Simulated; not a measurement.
# ThGe2 (AlB2 type): the equilibrium volume, part 2 of 4

Aim: the volume at which the pressure of ThGe2 (AlB2 type) vanishes. The start comes from a prototype table, not from a measured structure.

DFT PBEsol, scalar-relativistic, plane waves, PAW. The steps go on from the part before.

## (4) Stepping to 26.302 Å³/atom, shape and atoms relaxed (PBEsol, 6×6×4 mesh)

input.yaml reads:

```yaml
crystal:
  lattice:
    - [4.6162009158, -1.0e-10, 0.0]
    - [-2.3081004578, 3.9977472622, 0.0]
    - [0.0, 0.0, 4.2757345344]
  atoms:
    - { symbol: Th, position: [0.0, 0.0, 0.0] }
    - { symbol: Ge, position: [0.3333333333, 0.6666666667, 0.5] }
    - { symbol: Ge, position: [0.6666666667, 0.3333333333, 0.5] }
basis:
  ecutwfc: 420
  ecutrho_ratio: 4
kpoints:
  mp_grid: { grid: [6, 6, 4] }
hamiltonian:
  xc: pbesol
scf:
  occupations: { method: gaussian, width: 0.05 }
output:
  forces: true
  stress: true
  eigenvalues: true
relax:
  f_tol: 0.04
  max_steps: 40
  cell: { stress_tol: 0.4, fix: [volume] }
```

Launch:

```bash
> dft run input.yaml --threads 4 --pin off --max-ram 8192MiB --backend cpu --events-out ev --progress --plain --runs-dir out
```

Standard output:

```text
Warning: RAYON_NUM_THREADS=4 ignored (pool sized by the plan → 4); use --threads N
Engine: dft, x86_64-unknown-linux-gnu
Pseudopotentials: kind: paw
Pseudopotential: Th, paw, valence charge 12, recommended cutoff 420 eV (normal), Th.paw
Pseudopotential: Ge, paw, valence charge 14, recommended cutoff 420 eV (normal), Ge.paw
Functional definition: PBEsol
  exchange = pbesol_x
  correlation = pbesol_c
Crystal: 3 atoms, lattice volume = 78.906 Å³
Basis set: ecut = 420 eV, 1557 PW (Γ), exchange–correlation on 64×64×60 points (8 copies of the dense FFT grid, shifted against one another)
Bands: 24, of which v1, the nominal top of the filled ones, is band 20 counted from 1 (19 counted from 0)
Symmetry: 24 space group operations
Space group: P6/mmm (ITA 191), of the structure as read, at distance tolerance 4.3e-5 Å
k-points: 21 of 144
Non-local potential: Th, projectors of the file, l = 0: 3, l = 1: 2, l = 2: 2, l = 3: 3
Non-local potential: Ge, projectors of the file, l = 0: 2, l = 1: 2, l = 2: 3, l = 3: 1
PAW form: soft (Blöchl's): semilocal exchange-correlation on the pseudo side does not see the compensation charge
PAW frozen core: Th, regenerated for the run's functional, and the local potential with it (the file was generated under x = pbe(κ = 0.804, μ = 0.2195149727645171), c = pbe(β = 0.06672455060314922))
PAW frozen core: Ge, regenerated for the run's functional, and the local potential with it (the file was generated under x = pbe(κ = 0.804, μ = 0.2195149727645171), c = pbe(β = 0.06672455060314922))
PAW one-centre angular grid: Th, 590 points (default); XC on 64 Gauss nodes
PAW one-centre angular grid: Ge, 590 points (default); XC on 64 Gauss nodes
Initial density: superposition of atomic densities (neutral atoms: chi_scale 0, normalization atom), corrected by the library's trained network
Initial wavefunctions: pseudopotential atomic-orbital guess
Functional: x = pbesol(κ = 0.804, μ = 0.12345679012345678), c = pbesol(β = 0.046)
SCF iter   1: F=—  HF=-21564.294565 eV  |F-HF|=—  |Δ(HF+E_count)|=         —  Δρ=4.70e-3  dr2=4.61e-2  ethr=1.77e-3  ⟨swp⟩=4.5  Hψ=1946  notcnv=0
preconditioner: auto → Resta (q_TF=auto, 2.436 Å⁻¹)  ε∞=3.0  [insulator: Δε(μ)=0.179 eV  Ē_g=18.073 eV  σ=0.050 eV  W_gap=0.87  n_scr=20 (ndim 8)  ℏωp=25.8 eV  f_vac=0.000  D(μ)=1.34/eV (n_scr^D=8)  ε∞_Penn≈3.0]
SCF iter   2: F=—  HF=-21564.281950 eV  |F-HF|=—  |Δ(HF+E_count)|=   1.26e-2  Δρ=1.81e-3  dr2=4.93e-3  ethr=1.15e-4  ⟨swp⟩=2.7  Hψ=884  notcnv=0  defer=2
SCF iter   3: F=—  HF=-21564.280538 eV  |F-HF|=—  |Δ(HF+E_count)|=   1.41e-3  Δρ=7.07e-4  dr2=7.42e-4  ethr=1.23e-5  ⟨swp⟩=3.0  Hψ=940  notcnv=0  defer=2
SCF iter   4: F=—  HF=-21564.280338 eV  |F-HF|=—  |Δ(HF+E_count)|=   2.00e-4  Δρ=1.91e-4  dr2=2.85e-5  ethr=1.86e-6  ⟨swp⟩=3.0  Hψ=896  notcnv=0  defer=2
SCF iter   5: F=—  HF=-21564.280350 eV  |F-HF|=—  |Δ(HF+E_count)|=   1.14e-5  Δρ=6.54e-5  dr2=2.84e-6  ethr=7.12e-8  ⟨swp⟩=2.0  Hψ=899  notcnv=0  defer=2
SCF iter   6: F=-21564.280350 eV  HF=-21564.280350 eV  |F-HF|=1.90e-8  |Δ(HF+E_count)|=   2.31e-7  Δρ=1.15e-5  dr2=6.38e-8  ethr=2.50e-10  ⟨swp⟩=5.1  Hψ=2644  notcnv=0
SCF 1 converged in 6 iterations: F = -21564.280350 eV  dr2 = 6.38e-8
relax step   1: F+E_penalty+E_count = -21564.28034996 eV  Δ(F+E_penalty+E_count) = +0.000e0 eV  max|allowed force component| = 4.071e-16 eV/Å  Δτ_max = 0.0000 Å  P = -10.860 GPa  Ω = 78.906 Å³  fix = [volume]  reactions: volume -10.860 GPa  (6 SCF iters, dr2 threshold 1.00e-7 eV, accepted)
Initial density: handed on by an earlier stage of this run
Initial wavefunctions: pseudopotential atomic-orbital guess (no wavefunctions were taken with the density)
iter 1 solved again at ethr=3.79e-8 eV; its pass at ethr=3.10e-3 eV (dr2=1.52e-5 eV) is discarded
SCF iter   1: F=—  HF=-21564.280327 eV  |F-HF|=—  |Δ(HF+E_count)|=         —  Δρ=1.15e-5  dr2=6.34e-8  ethr=3.79e-8  ⟨swp⟩=4.0  Hψ=3596  notcnv=0
preconditioner: auto → Resta (q_TF=auto, 2.436 Å⁻¹)  ε∞=3.1  [insulator: Δε(μ)=0.174 eV  Ē_g=17.960 eV  σ=0.050 eV  W_gap=0.88  n_scr=20 (ndim 8)  ℏωp=25.8 eV  f_vac=0.000  D(μ)=1.33/eV (n_scr^D=8)  ε∞_Penn≈3.1]
SCF iter   2: F=—  HF=-21564.280350 eV  |F-HF|=—  |Δ(HF+E_count)|=   2.27e-5  Δρ=6.83e-6  dr2=2.31e-8  ethr=1.58e-10  ⟨swp⟩=2.2  Hψ=776  notcnv=0
SCF iter   3: F=—  HF=-21564.280350 eV  |F-HF|=—  |Δ(HF+E_count)|=   1.08e-8  Δρ=1.47e-6  dr2=2.20e-9  ethr=5.78e-11  ⟨swp⟩=2.3  Hψ=894  notcnv=0
SCF iter   4: F=-21564.280350 eV  HF=-21564.280350 eV  |F-HF|=1.82e-11  |Δ(HF+E_count)|=   1.12e-9  Δρ=3.63e-7  dr2=7.73e-11  ethr=4.80e-12  ⟨swp⟩=5.4  Hψ=2018  notcnv=0
SCF 2 converged in 4 iterations: F = -21564.280350 eV  dr2 = 7.73e-11
relax step   2: F+E_penalty+E_count = -21564.28034996 eV  Δ(F+E_penalty+E_count) = -4.882e-9 eV  max|allowed force component| = 3.947e-16 eV/Å  Δτ_max = 0.0000 Å  P = -10.860 GPa  Ω = 78.906 Å³  fix = [volume]  reactions: volume -10.860 GPa  stress off target by 2.82e-1 GPa on what of the cell is left free  SCF on the basis re-selected at this cell (its energy is not comparable with the rows above)  (4 SCF iters)
basis re-selected at this cell: Δ(F+E_penalty+E_count) = -4.882e-9 eV, ΔP = +0.000 GPa vs the last step (what re-selecting the basis moved, of the pressure what is left beyond the Pulay correction that the steps carried, after the strain that the cell walked since its last selection, with what the two solves' SCF thresholds leave and, on support functions, any second-order correction that the steps lacked; it is no measure of the basis error at this ecutwfc). This SCF's stress stands 2.82e-1 GPa from its target on what of the cell is left free (relax.cell.stress_tol is 4.00e-1 GPa) and its largest allowed force component is 3.95e-16 eV/Å (relax.f_tol is 4.00e-2 eV/Å): within both
SCF converged after 4 iterations
Free energy (F): -21564.280350 eV
Harris-Foulkes:  -21564.280350 eV  (|F-HF|=1.82e-11)
Internal energy: -21564.278681 eV  (E = F + TS)
E sigma→0 (E₀):  -21564.279516 eV
Entropy (-TS):   -0.001668 eV (-0.556 meV/atom)
Fermi energy:    11.315838 eV
--- Per-component energies (eV) ---
  E_band       = -269.627180
  E_kinetic    = 440.481016
  E_local      = -5297.516371  (includes V_loc(G=0)·N_el)
  E_nonlocal   = 995.866508
  E_hartree    = 2281.553599
  E_xc         = -533.481260
  E_vxc        = -303.957243  (∫ρ·V_xc dr)
  E_paw        = -15828.390229  (= ΣΔE_a)
  E_vpaw       = -667.608807  (= ΣTr[D̂ρ^β])
  E_aug_tail   = 0.000608  (compensation charges beyond the density's cutoff)
  E_ewald      = -3624.765754
  E_core_change = 1.973201  (= ΣΔE_core)
  E_smearing   = -0.001668  (= −TS)
  E_closure    = -0.000000  (closes the sum)
  Σ components = -21564.280350   (vs F -21564.280350, Δ=0.00e0)
--- Forces (eV/Å), atoms counted from 1 ---
  atom   1  Th     0.00000000     0.00000000     0.00000000
  atom   2  Ge     0.00000000     0.00000000     0.00000000
  atom   3  Ge    -0.00000000    -0.00000000    -0.00000000
  max |Σ_I F_I| component: 3.70e-17 eV/Å
--- Stress (GPa, compression-positive) ---
      -10.719016       0.000000      -0.000000
        0.000000     -10.719016      -0.000000
       -0.000000      -0.000000     -11.141570
  P = ⅓ Tr σ = -10.8599 GPa (-108.599 kbar)
--- Band table (eV; the first three rows and the last of 21) ---
  k-point 0: bands = ["-29.0340", "-12.9585", "-12.9585", "-12.9008", "-12.8941", "-12.8941", "-12.8910", "-12.8910", "-12.8344", "-12.8344", "-12.7953", "-6.7415", "-6.7415", "-6.6568", "0.3287", "7.2493", "8.5140", "8.5140", "9.9859", "10.2140", "11.8144", "11.8144", "12.6758", "12.6758"]
  k-point 1: bands = ["-29.0303", "-12.9585", "-12.9585", "-12.8996", "-12.8946", "-12.8946", "-12.8905", "-12.8905", "-12.8353", "-12.8353", "-12.7941", "-6.8377", "-6.7252", "-6.7252", "0.7956", "7.4979", "7.7350", "8.8239", "8.8239", "10.9951", "10.9951", "11.6204", "12.2461", "12.3919"]
  k-point 2: bands = ["-29.0267", "-12.9584", "-12.9584", "-12.8984", "-12.8952", "-12.8952", "-12.8899", "-12.8899", "-12.8362", "-12.8362", "-12.7929", "-7.0061", "-6.7088", "-6.7088", "1.3417", "6.4445", "7.8150", "9.2582", "9.2582", "10.4012", "10.4012", "11.4606", "11.8164", "11.8164"]
  k-point 20: bands = ["-29.0216", "-13.0265", "-12.9508", "-12.9508", "-12.9032", "-12.8670", "-12.8670", "-12.8263", "-12.8188", "-12.8169", "-12.8169", "-6.8990", "-6.8384", "-6.8384", "2.7239", "2.7239", "8.0600", "9.2092", "9.2092", "11.8610", "11.8610", "12.0254", "12.6159", "12.9238"]
--- Relaxed structure (1 steps of the walk, 1 accepted, 1 SCFs on fresh bases) ---
  F+E_penalty+E_count = -21564.28034996 eV   max|allowed force component| = 3.947e-16 eV/Å   (the final SCF, on the basis selected at the relaxed cell)
  cell:  # Å, volume = 78.9061 Å³
    - [4.616200915854392, -1.0773506123273245e-10, 0.0]
    - [-2.308100457833895, 3.997747262156763, 0.0]
    - [0.0, 0.0, 4.2757345344]
  atoms:
    - { symbol: Th, position: [0.0, 0.0, 0.0] }
    - { symbol: Ge, position: [0.33333333333333337, 0.6666666666666666, 0.5] }
    - { symbol: Ge, position: [0.6666666666666666, 0.33333333333333326, 0.5] }
```

Run time: 1.3 s. Hardware: 4 threads of Intel Xeon Platinum 8559C (Emerald Rapids), shared host; peak memory 0.48 GiB.

Step by step:

```
step  energy from step 1 (meV/atom)  largest force component (eV/Å)  pressure (GPa)  volume (Å³/atom)
   1                            0.0                           0.000          -10.86            26.302
   2                            0.0                           0.000          -10.86            26.302
```

Step 1 is the start. Step 2 repeats the geometry before it on a plane-wave basis chosen anew for the final cell, which leaves the energy as it was. The run keeps the 24 symmetry operations that it found, so it can't reach a distortion that breaks them.

Result: volume 26.302 Å³/atom, pressure -10.86 GPa, a metal on this mesh.

## (5) Stepping to 24.987 Å³/atom, shape and atoms relaxed (PBEsol, 6×6×4 mesh)

input.yaml, as its differences from that of step 4:

```diff
@@ -2,5 +2,5 @@
   lattice:
-    - [4.6162009158, -1.0e-10, 0.0]
-    - [-2.3081004578, 3.9977472622, 0.0]
-    - [0.0, 0.0, 4.2757345344]
+    - [4.5379451045, -1.0e-10, 0.0]
+    - [-2.2689725521, 3.9299757415, 0.0]
+    - [0.0, 0.0, 4.2032504547]
   atoms:
```

Launch:

```bash
> dft run input.yaml --threads 4 --pin off --max-ram 8192MiB --backend cpu --events-out ev --progress --plain --runs-dir out
```

Standard output:

```text
Warning: RAYON_NUM_THREADS=4 ignored (pool sized by the plan → 4); use --threads N
[... 7 set-up lines as earlier in the session ...]
Crystal: 3 atoms, lattice volume = 74.961 Å³
Basis set: ecut = 420 eV, 1473 PW (Γ), exchange–correlation on 64×64×60 points (8 copies of the dense FFT grid, shifted against one another)
Bands: 24, of which v1, the nominal top of the filled ones, is band 20 counted from 1 (19 counted from 0)
[... 1 set-up line as earlier in the session ...]
Space group: P6/mmm (ITA 191), of the structure as read, at distance tolerance 4.2e-5 Å
k-points: 21 of 144
[... 10 set-up lines as earlier in the session ...]
SCF iter   1: F=—  HF=-21564.532731 eV  |F-HF|=—  |Δ(HF+E_count)|=         —  Δρ=4.85e-3  dr2=4.64e-2  ethr=1.77e-3  ⟨swp⟩=4.5  Hψ=1952  notcnv=0
preconditioner: auto → Resta (q_TF=auto, 2.457 Å⁻¹)  ε∞=3.1  [insulator: Δε(μ)=0.085 eV  Ē_g=18.184 eV  σ=0.050 eV  W_gap=0.75  n_scr=20 (ndim 8)  ℏωp=26.4 eV  f_vac=0.000  D(μ)=2.34/eV (n_scr^D=20)  ε∞_Penn≈3.1]
SCF iter   2: F=—  HF=-21564.519675 eV  |F-HF|=—  |Δ(HF+E_count)|=   1.31e-2  Δρ=1.99e-3  dr2=6.25e-3  ethr=1.16e-4  ⟨swp⟩=2.5  Hψ=823  notcnv=0  defer=4
SCF iter   3: F=—  HF=-21564.517816 eV  |F-HF|=—  |Δ(HF+E_count)|=   1.86e-3  Δρ=6.72e-4  dr2=6.29e-4  ethr=1.56e-5  ⟨swp⟩=2.3  Hψ=722  notcnv=0  defer=4
SCF iter   4: F=—  HF=-21564.517644 eV  |F-HF|=—  |Δ(HF+E_count)|=   1.72e-4  Δρ=1.96e-4  dr2=2.83e-5  ethr=1.57e-6  ⟨swp⟩=2.0  Hψ=841  notcnv=0  defer=4
SCF iter   5: F=—  HF=-21564.517648 eV  |F-HF|=—  |Δ(HF+E_count)|=   4.30e-6  Δρ=7.07e-5  dr2=2.94e-6  ethr=7.07e-8  ⟨swp⟩=2.0  Hψ=897  notcnv=0  defer=4
SCF iter   6: F=-21564.517649 eV  HF=-21564.517649 eV  |F-HF|=1.72e-8  |Δ(HF+E_count)|=   2.19e-7  Δρ=1.30e-5  dr2=7.32e-8  ethr=2.50e-10  ⟨swp⟩=5.8  Hψ=2644  notcnv=0
SCF 1 converged in 6 iterations: F = -21564.517649 eV  dr2 = 7.32e-8
relax step   1: F+E_penalty+E_count = -21564.51764852 eV  Δ(F+E_penalty+E_count) = +0.000e0 eV  max|allowed force component| = 2.344e-16 eV/Å  Δτ_max = 0.0000 Å  P = -8.296 GPa  Ω = 74.961 Å³  fix = [volume]  reactions: volume -8.296 GPa  (6 SCF iters, dr2 threshold 1.00e-7 eV, accepted)
[... 10 lines left out ...]
relax step   2: F+E_penalty+E_count = -21564.51804766 eV  Δ(F+E_penalty+E_count) = -3.991e-4 eV  max|allowed force component| = 2.097e-16 eV/Å  Δτ_max = 0.0000 Å  P = -8.343 GPa  Ω = 74.961 Å³  energy of the carried Pulay correction = +4.348e-6 eV  fix = [volume]  reactions: volume -8.343 GPa  (4 SCF iters, dr2 threshold 3.00e-7 eV, accepted)
[... 8 lines left out ...]
relax step   3: F+E_penalty+E_count = -21564.51803272 eV  Δ(F+E_penalty+E_count) = +1.494e-5 eV  max|allowed force component| = 1.480e-16 eV/Å  Δτ_max = 0.0000 Å  P = -8.343 GPa  Ω = 74.961 Å³  fix = [volume]  reactions: volume -8.343 GPa  stress off target by 2.46e-1 GPa on what of the cell is left free  SCF on the basis re-selected at this cell (its energy is not comparable with the rows above)  (4 SCF iters)
basis re-selected at this cell: Δ(F+E_penalty+E_count) = +1.494e-5 eV, ΔP = +0.000 GPa vs the last step (what re-selecting the basis moved, of the pressure what is left beyond the Pulay correction that the steps carried, after the strain that the cell walked since its last selection, with what the two solves' SCF thresholds leave and, on support functions, any second-order correction that the steps lacked; it is no measure of the basis error at this ecutwfc). This SCF's stress stands 2.46e-1 GPa from its target on what of the cell is left free (relax.cell.stress_tol is 4.00e-1 GPa) and its largest allowed force component is 1.48e-16 eV/Å (relax.f_tol is 4.00e-2 eV/Å): within both
SCF converged after 4 iterations
Free energy (F): -21564.518033 eV
Harris-Foulkes:  -21564.518033 eV  (|F-HF|=4.84e-10)
Internal energy: -21564.514834 eV  (E = F + TS)
E sigma→0 (E₀):  -21564.516433 eV
Entropy (-TS):   -0.003199 eV (-1.066 meV/atom)
Fermi energy:    12.003574 eV
--- Per-component energies (eV) ---
  E_band       = -240.542287
  E_kinetic    = 443.240157
  E_local      = -5196.906021  (includes V_loc(G=0)·N_el)
  E_nonlocal   = 996.608181
  E_hartree    = 2245.337956
  E_xc         = -534.838231
  E_vxc        = -305.755491  (∫ρ·V_xc dr)
  E_paw        = -15828.863801  (= ΣΔE_a)
  E_vpaw       = -668.405163  (= ΣTr[D̂ρ^β])
  E_aug_tail   = 0.000568  (compensation charges beyond the density's cutoff)
  E_ewald      = -3691.066843
  E_core_change = 1.973201  (= ΣΔE_core)
  E_smearing   = -0.003199  (= −TS)
  E_closure    = -0.000000  (closes the sum)
  Σ components = -21564.518033   (vs F -21564.518033, Δ=0.00e0)
--- Forces (eV/Å), atoms counted from 1 ---
  atom   1  Th    -0.00000000    -0.00000000     0.00000000
  atom   2  Ge    -0.00000000     0.00000000     0.00000000
  atom   3  Ge     0.00000000    -0.00000000     0.00000000
  max |Σ_I F_I| component: 7.40e-17 eV/Å
--- Stress (GPa, compression-positive) ---
       -8.466098       0.000000       0.000000
        0.000000      -8.466098       0.000000
        0.000000       0.000000      -8.096439
  P = ⅓ Tr σ = -8.3429 GPa (-83.429 kbar)
--- Band table (eV; the first three rows and the last of 21) ---
  k-point 0: bands = ["-28.1144", "-12.2455", "-12.2455", "-12.1864", "-12.1773", "-12.1773", "-12.1713", "-12.1713", "-12.1095", "-12.1095", "-12.0670", "-5.8570", "-5.8570", "-5.7571", "0.7969", "8.0591", "9.0639", "9.0639", "10.7306", "10.8507", "12.5761", "12.5761", "13.5560", "13.5560"]
  k-point 1: bands = ["-28.1092", "-12.2455", "-12.2455", "-12.1848", "-12.1781", "-12.1781", "-12.1705", "-12.1705", "-12.1107", "-12.1107", "-12.0654", "-5.9949", "-5.8354", "-5.8354", "1.3395", "8.3500", "8.3697", "9.3954", "9.3954", "11.6622", "11.6622", "12.3582", "13.0843", "13.2017"]
  k-point 2: bands = ["-28.1039", "-12.2454", "-12.2454", "-12.1833", "-12.1789", "-12.1789", "-12.1697", "-12.1697", "-12.1119", "-12.1119", "-12.0638", "-6.2117", "-5.8137", "-5.8137", "1.9748", "6.9862", "8.7382", "9.8640", "9.8640", "11.0163", "11.0163", "12.1642", "12.5332", "12.5332"]
  k-point 20: bands = ["-28.0974", "-12.3233", "-12.2383", "-12.2383", "-12.1879", "-12.1471", "-12.1471", "-12.1002", "-12.0902", "-12.0902", "-12.0883", "-6.0707", "-5.9707", "-5.9707", "3.2813", "3.2813", "8.7426", "9.8482", "9.8482", "12.6308", "12.6308", "12.8281", "13.4799", "13.8369"]
--- Relaxed structure (2 steps of the walk, 2 accepted, 1 SCFs on fresh bases) ---
  F+E_penalty+E_count = -21564.51803272 eV   max|allowed force component| = 1.480e-16 eV/Å   (the final SCF, on the basis selected at the relaxed cell)
  cell:  # Å, volume = 74.9608 Å³
    - [4.55170464134445, -1.3701663684599745e-10, -8.319417050413949e-45]
    - [-2.275852320553565, 3.9418918499963387, 2.3934496718722213e-34]
    - [0.0, 2.559880539536928e-34, 4.1778765042642245]
  atoms:
    - { symbol: Th, position: [-8.08950372753708e-35, -1.0890256336029766e-35, 0.0] }
    - { symbol: Ge, position: [0.33333333333333326, 0.6666666666666666, 0.49999999999999994] }
    - { symbol: Ge, position: [0.6666666666666665, 0.3333333333333333, 0.49999999999999994] }
```

It took 1.7 s on 4 threads of Intel Xeon Platinum 8559C (Emerald Rapids), shared host; peak memory 0.48 GiB.

The steps of the relaxation:

```
step  energy from step 1 (meV/atom)  largest force component (eV/Å)  pressure (GPa)  volume (Å³/atom)
   1                            0.0                           0.000           -8.30            24.987
   2                           -0.1                           0.000           -8.34            24.987
   3                           -0.1                           0.000           -8.34            24.987
```

Step 1 is the start. Step 3 repeats the geometry before it on a plane-wave basis chosen anew for the final cell, which leaves the energy as it was. The run keeps the 24 symmetry operations that it found, so it can't reach a distortion that breaks them.

Result: volume 24.987 Å³/atom, pressure -8.34 GPa, metallic.

(Continued in part 3 of 4.)
